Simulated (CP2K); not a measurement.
**AM1 run of CH5FOSn (SMILES FC[O][SnH3])**

What is the vertical singlet–triplet gap of CH5FOSn at AM1? 

The calculation is run with CP2K 2026.2.

5 further runs of the same task are left out: 5 set aside as unsound or not needed.

### 1 The molecule

The species is CH5FOSn (9 atoms), meant as a singlet with charge 0. SMILES: `FC[O][SnH3]`. Geometry: relaxed at PBE0-D4/def2-TZVP. This is one conformer, not always the lowest.

Bond lengths: F1–C2 1.398 Å, C2–O3 1.354 Å, O3–Sn4 1.991 Å, C2–H5 1.100 Å, C2–H6 1.095 Å, Sn4–H7 1.705 Å, Sn4–H8 1.700 Å, Sn4–H9 1.699 Å. Some angles: F1–C2–O3 110.7°, C2–O3–Sn4 118.4°, F1–C2–H5 105.2°, F1–C2–H6 106.7°, O3–C2–H5 113.4°, O3–C2–H6 109.7°, O3–Sn4–H7 106.3°, O3–Sn4–H8 101.6°, O3–Sn4–H9 108.3°, H5–C2–H6 110.9°.

### 2 The energy at AM1

File qs.inp:

```
&GLOBAL
    PROJECT_NAME qs
    RUN_TYPE ENERGY
    PRINT_LEVEL MEDIUM
&END

&FORCE_EVAL
    METHOD QUICKSTEP
    &DFT
        # Quickstep
        &QS
            METHOD AM1
            EPS_DEFAULT 1.0E-10
            &SE
                &COULOMB
                    CUTOFF [angstrom] 50
                    RC_RANGE [angstrom] 0
                &END
                &EXCHANGE
                    CUTOFF [angstrom] 50
                    RC_RANGE [angstrom] 0
                &END
            &END
        &END
        # cluster boundary conditions
        &POISSON
            PERIODIC NONE
            POISSON_SOLVER ANALYTIC
        &END
        # SCF settings
        &SCF
            SCF_GUESS ATOMIC
            EPS_SCF 1.0E-06
            MAX_SCF 80
            ADDED_MOS 4
            &DIAGONALIZATION
                ALGORITHM STANDARD
            &END
            &MIXING
                METHOD DIRECT_P_MIXING
                ALPHA 0.4
            &END
        &END
        &PRINT
            &MOMENTS
                PERIODIC F
                REFERENCE COM
                MAX_MOMENT 1
            &END
            &MO ON
                ENERGIES T
                OCCUPATION_NUMBERS T
                NDIGITS 6
                &EACH
                    QS_SCF 0
                &END
                ADD_LAST NUMERIC
            &END
            &HIRSHFELD OFF
            &END
        &END
    &END
    # atoms, cell and kinds
    &SUBSYS
        &CELL
            ABC 12.3 12.1 10.8
            PERIODIC NONE
        &END
        &COORD
            UNIT bohr
            F     -1.1277886     3.3149576     0.0595264
            C     -2.4405813     1.0697740     0.5249659
            O     -1.3908384    -0.8756991    -0.7653391
            Sn     2.3419376    -1.3256429    -0.6041454
            H     -2.3787872     0.8201411     2.5876020
            H     -4.3824639     1.3692955    -0.1249109
            H      3.1938261    -0.7375601     2.4468174
            H      2.6603564    -4.4089200    -1.4462074
            H      3.6915800     0.6861596    -2.7106232
        &END
        &TOPOLOGY
            &CENTER_COORDINATES
            &END
        &END
    &END
&END
```

Started as:

```sh
$ OMP_NUM_THREADS=1 cp2k.psmp -i qs.inp > qs.out 2>&1
```

The log of the run:

```text
CP2K| version string:                                       CP2K version 2026.2
[...]
 GLOBAL| Method name                                                        CP2K
[...]
 GLOBAL| Run type                                                         ENERGY
[...]
                             - Atoms:                                          9
[...]
                             - Spherical basis functions:                     21
[...]
 Number of electrons:                                                         26
[...]
     1 P_Mix/Diag. 0.40E+00    0.0     0.76119543       -34.6499246507 -3.46E+01
[...]
    17 DIIS/Diag.  0.29E-06    0.0     0.00000045       -39.8488232243 -7.52E-12
  *** SCF run converged in    17 steps ***
  Core-core repulsion energy [eV]:                           1660.46979995881634
  Core Hamiltonian energy [eV]:                             -1770.12043698822799
  Two-electron integral energy [eV]:                        -1949.38197592054325
  Electronic energy [eV]:                                   -2744.81142494849973
  Total energy [eV]:                                        -1084.34162498968317
  Atomic reference energy [eV]:                              1082.11681750867206
  Heat of formation [kcal/mol]:                               -51.30528339753445
[...]
 SE_DIPOLE| Moment [Debye]         -1.25991977       0.74842258      -0.86180934
 SE_DIPOLE| Derivative [a.u.]       0.00000000       0.00000000       0.00000000
 ENERGY| Total FORCE_EVAL ( QS ) energy [hartree]            -39.848823224344123
[...]
```

Wall time 0.22 s (1 thread of Arm Neoverse V2, shared host).

### 3 The triplet at the same level

File run.inp:

```
&GLOBAL
 PROJECT_NAME run
 RUN_TYPE ENERGY
 PRINT_LEVEL MEDIUM
&END GLOBAL

&FORCE_EVAL
 METHOD Quickstep
 &DFT
  CHARGE 0
  MULTIPLICITY 3
  UKS T
  &QS
   METHOD AM1
   EPS_DEFAULT 1.0E-10
   &SE
    &COULOMB
     CUTOFF [angstrom] 50
     RC_RANGE [angstrom] 0
    &END COULOMB
    &EXCHANGE
     CUTOFF [angstrom] 50
     RC_RANGE [angstrom] 0
    &END EXCHANGE
   &END SE
  &END QS
  # isolated system
  &POISSON
   PERIODIC NONE
   POISSON_SOLVER ANALYTIC
  &END POISSON
  # SCF settings
  &SCF
   SCF_GUESS ATOMIC
   EPS_SCF 1.0E-06
   MAX_SCF 80
   ADDED_MOS 4
   &DIAGONALIZATION
    ALGORITHM STANDARD
   &END DIAGONALIZATION
   &MIXING
    METHOD DIRECT_P_MIXING
    ALPHA 0.4
   &END MIXING
  &END SCF
  &PRINT
   &MOMENTS
    PERIODIC F
    REFERENCE COM
    MAX_MOMENT 1
   &END MOMENTS
   &MO ON
    ENERGIES T
    OCCUPATION_NUMBERS T
    NDIGITS 6
    &EACH
     QS_SCF 0
    &END EACH
    ADD_LAST NUMERIC
   &END MO
   &HIRSHFELD OFF
   &END HIRSHFELD
  &END PRINT
 &END DFT
 &SUBSYS
  &CELL
   ABC [angstrom] 12.3 12.1 10.8
   PERIODIC NONE
  &END CELL
  &COORD
   UNIT bohr
   F     -1.1277886     3.3149576     0.0595264
   C     -2.4405813     1.0697740     0.5249659
   O     -1.3908384    -0.8756991    -0.7653391
   Sn     2.3419376    -1.3256429    -0.6041454
   H     -2.3787872     0.8201411     2.5876020
   H     -4.3824639     1.3692955    -0.1249109
   H      3.1938261    -0.7375601     2.4468174
   H      2.6603564    -4.4089200    -1.4462074
   H      3.6915800     0.6861596    -2.7106232
  &END COORD
  &TOPOLOGY
   &CENTER_COORDINATES
   &END CENTER_COORDINATES
  &END TOPOLOGY
 &END SUBSYS
&END FORCE_EVAL
```

Started as:

```sh
$ OMP_NUM_THREADS=1 cp2k.psmp -i run.inp -o run.out
```

The log of the run:

```text
CP2K| version string:                                       CP2K version 2026.2
[...]
 GLOBAL| Method name                                                        CP2K
[...]
 GLOBAL| Run type                                                         ENERGY
[...]
                             - Atoms:                                          9
[...]
                             - Spherical basis functions:                     21
[...]
 Number of electrons:                                                         14
[...]
     1 P_Mix/Diag. 0.40E+00    0.0     0.44119365       -34.6499246507 -3.46E+01
[...]
    39 DIIS/Diag.  0.19E-06    0.0     0.00000019       -39.7379238402 -1.34E-12
  *** SCF run converged in    39 steps ***
  Core-core repulsion energy [eV]:                           1660.46979995881634
  Core Hamiltonian energy [eV]:                             -1744.48557374397819
  Two-electron integral energy [eV]:                        -1994.61625098732543
  Electronic energy [eV]:                                   -2741.79369923764079
  Total energy [eV]:                                        -1081.32389927882468
  Atomic reference energy [eV]:                              1082.11681750867206
  Heat of formation [kcal/mol]:                                18.28513021490691
[...]
 SE_DIPOLE| Moment [Debye]          2.81292032      -0.50577606      -1.41055449
 SE_DIPOLE| Derivative [a.u.]       0.00000000       0.00000000       0.00000000
 ENERGY| Total FORCE_EVAL ( QS ) energy [hartree]            -39.737923840219949
[...]
```

Wall time 0.28 s (1 thread of Arm Neoverse V2, shared host).

### 4 Summary of results

At AM1:

| quantity | value |
| --- | --- |
| singlet: total energy | -39.84882 Eh |
| singlet: dipole moment | 1.70 D |
| singlet: HOMO energy | -10.65 eV |
| singlet: LUMO energy | -0.53 eV |
| singlet: HOMO–LUMO gap | 10.12 eV |
| singlet: heat of formation | -51.3 kcal/mol |
| triplet: total energy | -39.73792 Eh |
| triplet: dipole moment | 3.19 D |
| triplet: HOMO energy (highest over α and β) | -7.48 eV |
| triplet: LUMO energy (lowest over α and β) | -2.72 eV |
| triplet: heat of formation | 18.3 kcal/mol |
| vertical energy of the triplet above the singlet | 3.018 eV |

**Reading.** At this shape the triplet lies 3.02 eV (70 kcal/mol) above the singlet.
